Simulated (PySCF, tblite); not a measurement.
# C₂HCl₃: metal-cation adducts, part 3 of 4

tblite 0.8.0 and PySCF 2.14.0. Atoms count from 0. Earlier steps stand in the parts before.

### Step 20. Relaxing the molecule at PBE0-D3(BJ)/def2-SVP

This step treats C₂HCl₃Cu+, `ClC=C(Cl)Cl.[Cu+]`.

Job settings and geometry (Å):

```
{"job": {"xc": "PBE0", "basis": "def2-SVP", "d3": "d3bj", "grid": 1, "kind": "geom"}, "charge": 1, "multiplicity": 1}
Cl     2.191718     0.584788     0.135753
C      0.693038    -0.177014    -0.040646
C     -0.461188     0.486124    -0.036854
Cl    -0.613613     2.208461     0.146308
Cl    -2.020256    -0.260228    -0.212092
H      0.710272    -1.253380    -0.157507
Cu    -2.930154     1.912789    -0.027645
```

Log:

```text
step   0  E = -3096.13360941  max force = 0.011604
step   1  E = -3096.13475170  max force = 0.002823
step   2  E = -3096.13483581  max force = 0.000778
step   3  E = -3096.13481184  max force = 0.000699
step   4  E = -3096.13480472  max force = 0.000592
step   5  E = -3096.13480702  max force = 0.000495
step   6  E = -3096.13480852  max force = 0.000203
optimisation converged
```

Run time: 77 s. Hardware: 1 thread of Arm Neoverse N1, shared host.

Step by step:

```
step  energy from step 0 (eV)  largest force component (eV/Å)
   0                   0.0000                          0.5967
   1                  -0.0311                          0.1452
   2                  -0.0334                          0.0400
   3                  -0.0327                          0.0359
   4                  -0.0325                          0.0304
   5                  -0.0326                          0.0255
   6                  -0.0326                          0.0104
```

Distances of close pairs at the start and the end, largest changes first:

```
   bond  before (Å)  after (Å)  change (Å)
Cl3–Cu6       2.342      2.417      +0.075
Cl4–Cu6       2.363      2.436      +0.073
  C1–H5       1.083      1.094      +0.011
 C2–Cl4       1.737      1.742      +0.005
  C1–C2       1.331      1.335      +0.004
 Cl0–C1       1.690      1.687      -0.003
 C2–Cl3       1.739      1.740      +0.001
```

The end geometry stands in the next job.

```
                         at the end point                value
  point group (found at 0.08 Å tolerance)                   C1
rotational constants (GHz, main isotopes)  3.049, 0.707, 0.575
```

### Step 21. Single point (C2HCl3Cu+): wB97X-D3(BJ)/def2-TZVP

Geometry: PBE0-D3(BJ)/def2-SVP.

Job settings and geometry (Å):

```
{"job": {"kind": "sp", "xc": "wB97X", "basis": "def2-TZVP", "d3": "d3bj", "grid": 2}, "charge": 1, "multiplicity": 1}
Cl     2.169963     0.670683    -0.376383
C      0.690294    -0.132554    -0.262349
C     -0.456781     0.486234     0.026964
Cl    -0.582837     2.197075     0.318046
Cl    -1.975962    -0.357517     0.149928
H      0.696366    -1.212481    -0.438350
Cu    -2.973806     1.852152     0.385216
```

Log:

```text
coarse grid: 39224 points
cycle   1  E = -3097.3290742857  dE =  1.224e+00  |g| = 2.030e+00  |ddm| = 2.504e+00
cycle   2  E = -3096.7900726948  dE =  5.390e-01  |g| = 3.505e+00  |ddm| = 1.728e+00
cycle   3  E = -3097.7268973605  dE = -9.368e-01  |g| = 2.182e-01  |ddm| = 8.724e-01
cycle   4  E = -3097.7337263828  dE = -6.829e-03  |g| = 7.532e-02  |ddm| = 1.709e-01
cycle   5  E = -3097.7350093485  dE = -1.283e-03  |g| = 2.436e-02  |ddm| = 6.214e-02
cycle   6  E = -3097.7351517605  dE = -1.424e-04  |g| = 5.884e-03  |ddm| = 2.542e-02
cycle   7  E = -3097.7351711735  dE = -1.941e-05  |g| = 3.288e-03  |ddm| = 1.122e-02
cycle   8  E = -3097.7351757144  dE = -4.541e-06  |g| = 1.269e-03  |ddm| = 4.825e-03
final grid: 76064 points
cycle   9  E = -3097.7351692764  dE = -1.043e-06  |g| = 1.533e-03  |ddm| = 3.547e-03
cycle  10  E = -3097.7351693331  dE = -5.664e-08  |g| = 2.783e-03  |ddm| = 1.976e-03
cycle  11  E = -3097.7351699699  dE = -6.368e-07  |g| = 3.338e-04  |ddm| = 8.260e-04
cycle  12  E = -3097.7351700890  dE = -1.191e-07  |g| = 2.626e-04  |ddm| = 7.320e-04
cycle  13  E = -3097.7351702089  dE = -1.199e-07  |g| = 6.744e-05  |ddm| = 1.525e-03
cycle  14  E = -3097.7351702115  dE = -2.583e-09  |g| = 2.086e-05  |ddm| = 1.571e-04
converged SCF energy = -3097.7351702115
```

Wall time 32 s (1 thread of Arm Neoverse N1, shared host); peak memory 0.81 GiB.

### Step 22. Optimising the geometry with GFN2-xTB

This step treats C₂HCl₃Na+, `ClC=C(Cl)Cl.[Na+]`.

Job settings and geometry (Å):

```
{"job": {"kind": "relax", "xc": "GFN2-xTB", "basis": "xTB"}, "charge": 1, "multiplicity": 1}
Cl     1.941300     0.945800    -0.041500
C      0.679800    -0.220100    -0.050100
C     -0.597800     0.060200     0.011800
Cl    -1.224800     1.681700     0.027500
Cl    -1.797100    -1.189100     0.026300
H      1.010900    -1.269200    -0.061700
Na     4.137700     2.692500    -0.170300
```

Log:

```text
step      E/eV     max force
  0    -496.63604    1.774
  1    -496.66093    1.286
  2    -496.67768    0.333
  3    -496.68420    0.334
  4    -496.69100    0.425
  5    -496.69966    0.444
  6    -496.71285    0.391
  7    -496.73227    0.575
  8    -496.75156    0.528
  9    -496.76642    0.366
 10    -496.77730    0.358
 11    -496.78239    0.244
 12    -496.78580    0.148
 13    -496.78672    0.087
 14    -496.78703    0.062
 15    -496.78729    0.051
 16    -496.78766    0.079
 17    -496.78821    0.102
 18    -496.78891    0.095
 19    -496.78971    0.104
 20    -496.79080    0.120
 21    -496.79267    0.193
 22    -496.79616    0.271
 23    -496.80317    0.396
 24    -496.81525    0.617
 25    -496.82849    0.832
 26    -496.84932    1.050
 27    -496.88167    1.182
 28    -496.93074    1.164
 29    -496.98296    1.080
 30    -497.04644    0.852
 31    -497.08365    0.619
 32    -497.05485    1.411
 33    -497.12711    0.554
 34    -497.13912    0.414
 35    -497.15841    0.297
 36    -497.16552    0.285
 37    -497.17568    0.231
 38    -497.18136    0.236
 39    -497.18600    0.224
 40    -497.18922    0.203
 41    -497.19204    0.223
 42    -497.19486    0.240
 43    -497.19702    0.148
 44    -497.19790    0.064
 45    -497.19814    0.044
 46    -497.19831    0.054
 47    -497.19856    0.063
 48    -497.19879    0.043
 49    -497.19895    0.035
 50    -497.19905    0.037
 51    -497.19923    0.058
 52    -497.19962    0.105
 53    -497.20046    0.159
 54    -497.20187    0.191
 55    -497.20365    0.157
 56    -497.20514    0.076
 57    -497.20555    0.045
 58    -497.20567    0.041
 59    -497.20586    0.041
 60    -497.20609    0.050
 61    -497.20633    0.044
 62    -497.20650    0.038
 63    -497.20659    0.028
 64    -497.20664    0.023
 65    -497.20670    0.031
 66    -497.20677    0.043
 67    -497.20682    0.035
 68    -497.20684    0.015
 69    -497.20685    0.002
```

Step by step: (not every step is listed)

| step | energy from step 0 (eV) | largest force (eV/Å) |
| --- | --- | --- |
| 0 | 0.0000 | 1.7740 |
| 1 | -0.0249 | 1.2862 |
| 2 | -0.0416 | 0.3326 |
| 3 | -0.0482 | 0.3339 |
| 4 | -0.0550 | 0.4250 |
| 5 | -0.0636 | 0.4442 |
| 6 | -0.0768 | 0.3913 |
| 7 | -0.0962 | 0.5754 |
| 8 | -0.1155 | 0.5280 |
| 13 | -0.1507 | 0.0865 |
| 18 | -0.1529 | 0.0951 |
| 23 | -0.1671 | 0.3962 |
| 28 | -0.2947 | 1.1638 |
| 33 | -0.4911 | 0.5539 |
| 38 | -0.5453 | 0.2356 |
| 43 | -0.5610 | 0.1485 |
| 48 | -0.5627 | 0.0428 |
| 53 | -0.5644 | 0.1593 |
| 58 | -0.5696 | 0.0411 |
| 63 | -0.5706 | 0.0282 |
| 64 | -0.5706 | 0.0228 |
| 65 | -0.5707 | 0.0314 |
| 66 | -0.5707 | 0.0434 |
| 67 | -0.5708 | 0.0351 |
| 68 | -0.5708 | 0.0151 |
| 69 | -0.5708 | 0.0022 |

Close pairs (by a distance rule), those that changed most:

| bond | before (Å) | after (Å) | change (Å) |
| --- | --- | --- | --- |
| Cl3–Na6 | 5.461 | 2.595 | -2.866 |
| Cl0–Na6 | 2.809 | 2.594 | -0.216 |
| C2–Cl4 | 1.732 | 1.702 | -0.030 |
| C1–C2 | 1.309 | 1.331 | +0.021 |
| C2–Cl3 | 1.739 | 1.718 | -0.020 |
| C1–H5 | 1.100 | 1.081 | -0.019 |
| Cl0–C1 | 1.718 | 1.699 | -0.019 |

The end geometry stands in the next job.

### Step 23. Harmonic vibrations with GFN2-xTB

Job settings and geometry (Å):

```
{"job": {"kind": "ir", "xc": "GFN2-xTB", "basis": "xTB"}, "charge": 1, "multiplicity": 1}
Cl     2.426507     0.290090     0.049012
C      0.909410    -0.473965     0.029325
C     -0.235101     0.199165    -0.061934
Cl    -0.271634     1.913772    -0.168036
Cl    -1.768770    -0.537881    -0.083898
H      0.946658    -1.552089     0.096760
Na     2.142952     2.862700    -0.119211
```

Log:

```text
mode    cm-1     km/mol
  1      33.4     13.35
  2     107.9     12.41
  3     123.7     19.05
  4     173.8      9.42
  5     190.3      0.86
  6     255.8      0.82
  7     362.9      1.23
  8     421.3      0.85
  9     585.8      0.37
 10     730.4     28.42
 11     786.6      2.27
 12     831.1     35.00
 13    1152.9      2.09
 14    1596.8      7.96
 15    3056.7     56.30
ZPE 62.263  H(298)-E 85.354  G(298)-E -26.642 kJ/mol  S 375.64 J/(mol K)
```

Which atoms move in the most intense modes:

| cm⁻¹ | km/mol | atoms |
| --- | --- | --- |
| 33 | 13.3 | Na6 41 %, Cl3 38 %, Cl4 13 % |
| 108 | 12.4 | Na6 62 %, Cl0 15 %, Cl3 12 % |
| 124 | 19.1 | Na6 71 %, Cl3 13 % |
| 174 | 9.4 | Cl0 44 %, Cl3 35 %, Na6 10 % |
| 730 | 28.4 | H5 82 %, C1 18 % |
| 831 | 35.0 | C2 52 %, C1 30 % |
| 1597 | 8.0 | C2 51 %, C1 47 % |
| 3057 | 56.3 | H5 92 % |

### Step 24. Geometry optimisation at PBE0-D3(BJ)/def2-SVP

This step treats C₂HCl₃Na+, `ClC=C(Cl)Cl.[Na+]`.

Settings changed since step 23:

```diff
@@ -1,2 +1,2 @@
-{"job": {"kind": "ir", "xc": "GFN2-xTB", "basis": "xTB"}, "charge": 1, "multiplicity": 1}
+{"job": {"xc": "PBE0", "basis": "def2-SVP", "d3": "d3bj", "grid": 1, "kind": "geom"}, "charge": 1, "multiplicity": 1}
 Cl     2.426507     0.290090     0.049012
```

Log:

```text
step   0  E = -1618.30385320  max force = 0.016605
step   1  E = -1618.30595338  max force = 0.004548
step   2  E = -1618.30665307  max force = 0.002626
step   3  E = -1618.30686436  max force = 0.000640
step   4  E = -1618.30684976  max force = 0.000604
step   5  E = -1618.30683778  max force = 0.000523
step   6  E = -1618.30682114  max force = 0.000278
step   7  E = -1618.30680816  max force = 0.000173
step   8  E = -1618.30681569  max force = 0.000198
step   9  E = -1618.30681290  max force = 0.000166
optimisation converged
```

Run time: 66 s. Hardware: 1 thread of Arm Neoverse N1, shared host.

Along the way:

```
step  energy from step 0 (eV)  largest force component (eV/Å)
   0                   0.0000                          0.8539
   1                  -0.0571                          0.2339
   2                  -0.0762                          0.1350
   3                  -0.0819                          0.0329
   4                  -0.0815                          0.0311
   5                  -0.0812                          0.0269
   6                  -0.0808                          0.0143
   7                  -0.0804                          0.0089
   8                  -0.0806                          0.0102
   9                  -0.0805                          0.0085
```

Distances of close pairs at the start and the end, largest changes first:

```csv
bond,before (Å),after (Å),change (Å)
Cl3–Na6,2.595,2.748,+0.153
Cl0–Na6,2.594,2.743,+0.149
Cl0–C1,1.699,1.725,+0.026
C2–Cl3,1.718,1.741,+0.023
C1–H5,1.081,1.091,+0.010
C2–Cl4,1.702,1.694,-0.007
C1–C2,1.331,1.337,+0.006
```

The end geometry stands in the next job.

| at the end point | value |
| --- | --- |
| rotational constants (GHz, main isotopes) | 2.590, 1.054, 0.750 |

### Step 25. Single point (C₂HCl₃Na+): wB97X-D3(BJ)/def2-TZVP

Geometry: PBE0-D3(BJ)/def2-SVP.

Job settings and geometry (Å):

```
{"job": {"kind": "sp", "xc": "wB97X", "basis": "def2-TZVP", "d3": "d3bj", "grid": 2}, "charge": 1, "multiplicity": 1}
Cl     2.454667     0.152537     0.164230
C      0.857511    -0.489358     0.053175
C     -0.256000     0.238138    -0.079930
Cl    -0.257988     1.977598    -0.161745
Cl    -1.791883    -0.470452    -0.179756
H      0.817153    -1.578896     0.101218
Na     2.339105     2.874216    -0.153228
```

Log:

```text
coarse grid: 9288 points
cycle   1  E = -1619.5431287899  dE =  1.149e+00  |g| = 5.796e-01  |ddm| = 2.265e+00
cycle   2  E = -1619.5404481683  dE =  2.681e-03  |g| = 6.610e-01  |ddm| = 8.385e-01
cycle   3  E = -1619.6392432045  dE = -9.880e-02  |g| = 4.833e-02  |ddm| = 3.755e-01
cycle   4  E = -1619.6398836127  dE = -6.404e-04  |g| = 2.933e-02  |ddm| = 8.194e-02
cycle   5  E = -1619.6400907617  dE = -2.071e-04  |g| = 9.592e-03  |ddm| = 3.088e-02
cycle   6  E = -1619.6401200665  dE = -2.930e-05  |g| = 2.737e-03  |ddm| = 1.295e-02
cycle   7  E = -1619.6401232541  dE = -3.188e-06  |g| = 5.585e-04  |ddm| = 5.040e-03
final grid: 74344 points
cycle   8  E = -1619.6305549076  dE = -3.818e-05  |g| = 7.191e-03  |ddm| = 2.949e-02
cycle   9  E = -1619.6305573924  dE = -2.485e-06  |g| = 3.171e-03  |ddm| = 4.855e-03
cycle  10  E = -1619.6305581566  dE = -7.641e-07  |g| = 3.659e-04  |ddm| = 1.951e-03
cycle  11  E = -1619.6305581841  dE = -2.756e-08  |g| = 1.289e-04  |ddm| = 2.981e-04
cycle  12  E = -1619.6305581886  dE = -4.483e-09  |g| = 2.958e-05  |ddm| = 1.153e-04
converged SCF energy = -1619.6305581886
```

Run time: 19 s. Hardware: 1 thread of Arm Neoverse N1, shared host; peak memory 0.74 GiB.

### Step 26. Optimising the geometry with GFN2-xTB

This step treats C2HCl3Na+, `ClC=C(Cl)Cl.[Na+]`.

Job settings and geometry (Å):

```
{"job": {"kind": "relax", "xc": "GFN2-xTB", "basis": "xTB"}, "charge": 1, "multiplicity": 1}
Cl     1.941300     0.945800    -0.041500
C      0.679800    -0.220100    -0.050100
C     -0.597800     0.060200     0.011800
Cl    -1.224800     1.681700     0.027500
Cl    -1.797100    -1.189100     0.026300
H      1.010900    -1.269200    -0.061700
Na    -1.082100     0.198700    -2.464800
```

Log:

```text
step      E/eV     max force
  0    -496.73158    1.704
  1    -496.75456    1.129
  2    -496.77164    0.380
  3    -496.78408    0.403
  4    -496.79496    0.543
  5    -496.80774    0.391
  6    -496.82122    0.404
  7    -496.83364    0.379
  8    -496.84106    0.274
  9    -496.84785    0.272
 10    -496.85516    0.270
 11    -496.86445    0.334
 12    -496.87302    0.335
 13    -496.87819    0.200
 14    -496.88073    0.148
 15    -496.88295    0.156
 16    -496.88610    0.186
 17    -496.88916    0.187
 18    -496.89138    0.143
 19    -496.89344    0.150
 20    -496.89670    0.199
 21    -496.90160    0.283
 22    -496.90768    0.274
 23    -496.91300    0.177
 24    -496.91626    0.183
 25    -496.91883    0.166
 26    -496.92248    0.227
 27    -496.92619    0.188
 28    -496.92910    0.154
 29    -496.93129    0.145
 30    -496.93428    0.218
 31    -496.93917    0.318
 32    -496.94544    0.316
 33    -496.95104    0.191
 34    -496.95481    0.176
 35    -496.95810    0.219
 36    -496.96316    0.333
 37    -496.97261    0.442
 38    -496.98608    0.504
 39    -496.99985    0.435
 40    -497.00625    0.887
 41    -497.02390    0.425
 42    -497.03300    0.400
 43    -497.04510    0.398
 44    -497.05723    0.553
 45    -497.07326    0.650
 46    -497.09098    0.610
 47    -497.10839    0.474
 48    -497.11750    0.332
 49    -497.12215    0.244
 50    -497.12476    0.141
 51    -497.12673    0.093
 52    -497.12754    0.081
 53    -497.12813    0.103
 54    -497.12853    0.069
 55    -497.12894    0.039
 56    -497.12916    0.037
 57    -497.12927    0.037
 58    -497.12949    0.061
 59    -497.12987    0.080
 60    -497.13047    0.080
 61    -497.13103    0.054
 62    -497.13129    0.026
 63    -497.13134    0.006
```

The steps of the relaxation: (not every step is listed)

```csv
step,energy from step 0 (eV),largest force (eV/Å)
0,0.0000,1.7038
1,-0.0230,1.1289
2,-0.0401,0.3797
3,-0.0525,0.4030
4,-0.0634,0.5428
5,-0.0762,0.3914
6,-0.0896,0.4042
7,-0.1021,0.3790
8,-0.1095,0.2737
13,-0.1466,0.2003
18,-0.1598,0.1434
23,-0.1814,0.1773
28,-0.1975,0.1544
33,-0.2195,0.1913
38,-0.2545,0.5039
43,-0.3135,0.3976
48,-0.3859,0.3316
53,-0.3965,0.1034
58,-0.3979,0.0608
59,-0.3983,0.0797
60,-0.3989,0.0795
61,-0.3995,0.0542
62,-0.3997,0.0255
63,-0.3998,0.0064
```

Distances of close pairs at the start and the end, largest changes first:

```
   bond  before (Å)  after (Å)  change (Å)
 C2–Na6       2.527      3.117      +0.590
Cl3–Na6       2.904      2.585      -0.318
Cl4–Na6       2.940      2.624      -0.316
 C2–Cl3       1.739      1.713      -0.026
  C1–C2       1.309      1.332      +0.023
 Cl0–C1       1.718      1.696      -0.022
 C2–Cl4       1.732      1.713      -0.019
  C1–H5       1.100      1.083      -0.017
```

The end geometry stands in the next job.

### Step 27. Harmonic vibrations with GFN2-xTB

Job settings and geometry (Å):

```
{"job": {"kind": "ir", "xc": "GFN2-xTB", "basis": "xTB"}, "charge": 1, "multiplicity": 1}
Cl     2.084184     0.856677     0.581129
C      0.884935    -0.303978     0.281819
C     -0.231949    -0.025987    -0.389459
Cl    -0.591369     1.522053    -1.028580
Cl    -1.451581    -1.188145    -0.698836
H      1.071635    -1.298485     0.667546
Na    -2.835670     0.645832    -1.966113
```

Log:

```text
mode    cm-1     km/mol
  1      32.3     13.27
  2      91.5      6.17
  3     121.8     24.78
  4     159.7      9.48
  5     192.7      1.00
  6     265.0      2.94
  7     360.5      0.70
  8     381.2      1.04
  9     591.1      0.47
 10     781.2     24.92
 11     790.5      0.86
 12     833.2     29.69
 13    1158.7      4.62
 14    1583.2     11.68
 15    3033.0     44.10
ZPE 62.060  H(298)-E 85.320  G(298)-E -27.118 kJ/mol  S 377.12 J/(mol K)
```

Which atoms move in the most intense modes:

```
cm⁻¹  km/mol                                   atoms
  32    13.3            Na6 43 %, Cl3 36 %, Cl0 11 %
  92     6.2  Na6 50 %, Cl0 20 %, Cl4 14 %, Cl3 11 %
 122    24.8                      Na6 74 %, Cl0 11 %
 160     9.5            Cl3 52 %, Cl0 18 %, Na6 17 %
 781    24.9                        H5 80 %, C1 19 %
 833    29.7               C2 42 %, C1 37 %, H5 10 %
1583    11.7                        C2 52 %, C1 46 %
3033    44.1                                 H5 92 %
```

### Step 28. Relaxing the molecule at PBE0-D3(BJ)/def2-SVP

This step treats C2HCl3Na+, `ClC=C(Cl)Cl.[Na+]`.

Settings changed since step 27:

```diff
@@ -1,2 +1,2 @@
-{"job": {"kind": "ir", "xc": "GFN2-xTB", "basis": "xTB"}, "charge": 1, "multiplicity": 1}
+{"job": {"xc": "PBE0", "basis": "def2-SVP", "d3": "d3bj", "grid": 1, "kind": "geom"}, "charge": 1, "multiplicity": 1}
 Cl     2.084184     0.856677     0.581129
```

Log:

```text
step   0  E = -1618.30192127  max force = 0.016064
step   1  E = -1618.30419946  max force = 0.005876
step   2  E = -1618.30476392  max force = 0.002292
step   3  E = -1618.30484901  max force = 0.000913
step   4  E = -1618.30488278  max force = 0.000403
step   5  E = -1618.30490601  max force = 0.001658
step   6  E = -1618.30477442  max force = 0.003217
step   7  E = -1618.30485581  max force = 0.001236
step   8  E = -1618.30489380  max force = 0.000500
step   9  E = -1618.30490951  max force = 0.000267
optimisation converged
```

Run time: 68 s. Hardware: 1 thread of Arm Neoverse N1, shared host.

Step by step: (the energy doesn't fall at every step)

```
step  energy from step 0 (eV)  largest force component (eV/Å)
   0                   0.0000                          0.8260
   1                  -0.0620                          0.3022
   2                  -0.0774                          0.1179
   3                  -0.0797                          0.0469
   4                  -0.0806                          0.0207
   5                  -0.0812                          0.0853
   6                  -0.0776                          0.1654
   7                  -0.0799                          0.0636
   8                  -0.0809                          0.0257
   9                  -0.0813                          0.0137
```

Close pairs (by a distance rule), those that changed most:

```csv
bond,before (Å),after (Å),change (Å)
Cl3–Na6,2.585,2.781,+0.196
Cl4–Na6,2.624,2.801,+0.177
C2–Cl4,1.713,1.734,+0.021
C2–Cl3,1.713,1.731,+0.018
C1–H5,1.083,1.093,+0.010
Cl0–C1,1.696,1.691,-0.005
C1–C2,1.332,1.337,+0.004
```

The next job starts from the end point, and lists it.

| at the end point | value |
| --- | --- |
| point group (found at 0.08 Å tolerance) | C1 |
| rotational constants (GHz, main isotopes) | 3.134, 0.921, 0.714 |

### Step 29. Single point (C₂HCl₃Na+): wB97X-D3(BJ)/def2-TZVP

Geometry: PBE0-D3(BJ)/def2-SVP.

Job settings and geometry (Å):

```
{"job": {"kind": "sp", "xc": "wB97X", "basis": "def2-TZVP", "d3": "d3bj", "grid": 2}, "charge": 1, "multiplicity": 1}
Cl     2.083696     1.063693     0.462142
C      0.864229    -0.106351     0.417923
C     -0.190854    -0.039226    -0.400191
Cl    -0.442605     1.259034    -1.516515
Cl    -1.414406    -1.268302    -0.414268
H      0.968841    -0.951789     1.103119
Na    -2.939296     0.247875    -2.208495
```

Log:

```text
coarse grid: 9288 points
cycle   1  E = -1619.5357400192  dE =  1.154e+00  |g| = 5.874e-01  |ddm| = 2.288e+00
cycle   2  E = -1619.5283117444  dE =  7.428e-03  |g| = 6.953e-01  |ddm| = 8.923e-01
cycle   3  E = -1619.6372741663  dE = -1.090e-01  |g| = 5.112e-02  |ddm| = 4.397e-01
cycle   4  E = -1619.6380738487  dE = -7.997e-04  |g| = 3.168e-02  |ddm| = 8.478e-02
cycle   5  E = -1619.6383220290  dE = -2.482e-04  |g| = 9.407e-03  |ddm| = 3.022e-02
cycle   6  E = -1619.6383556451  dE = -3.362e-05  |g| = 3.783e-03  |ddm| = 1.431e-02
cycle   7  E = -1619.6383612685  dE = -5.623e-06  |g| = 6.950e-04  |ddm| = 7.365e-03
final grid: 74344 points
cycle   8  E = -1619.6287940117  dE = -4.080e-05  |g| = 7.124e-03  |ddm| = 3.106e-02
cycle   9  E = -1619.6287965368  dE = -2.525e-06  |g| = 3.071e-03  |ddm| = 5.109e-03
cycle  10  E = -1619.6287972502  dE = -7.135e-07  |g| = 3.249e-04  |ddm| = 1.959e-03
cycle  11  E = -1619.6287972729  dE = -2.267e-08  |g| = 1.431e-04  |ddm| = 4.003e-04
cycle  12  E = -1619.6287972789  dE = -6.034e-09  |g| = 3.450e-05  |ddm| = 1.512e-04
converged SCF energy = -1619.6287972789
```

Run time: 19 s. Hardware: 1 thread of Arm Neoverse N1, shared host; peak memory 0.71 GiB.

(Part 3 of 4 ends here.)
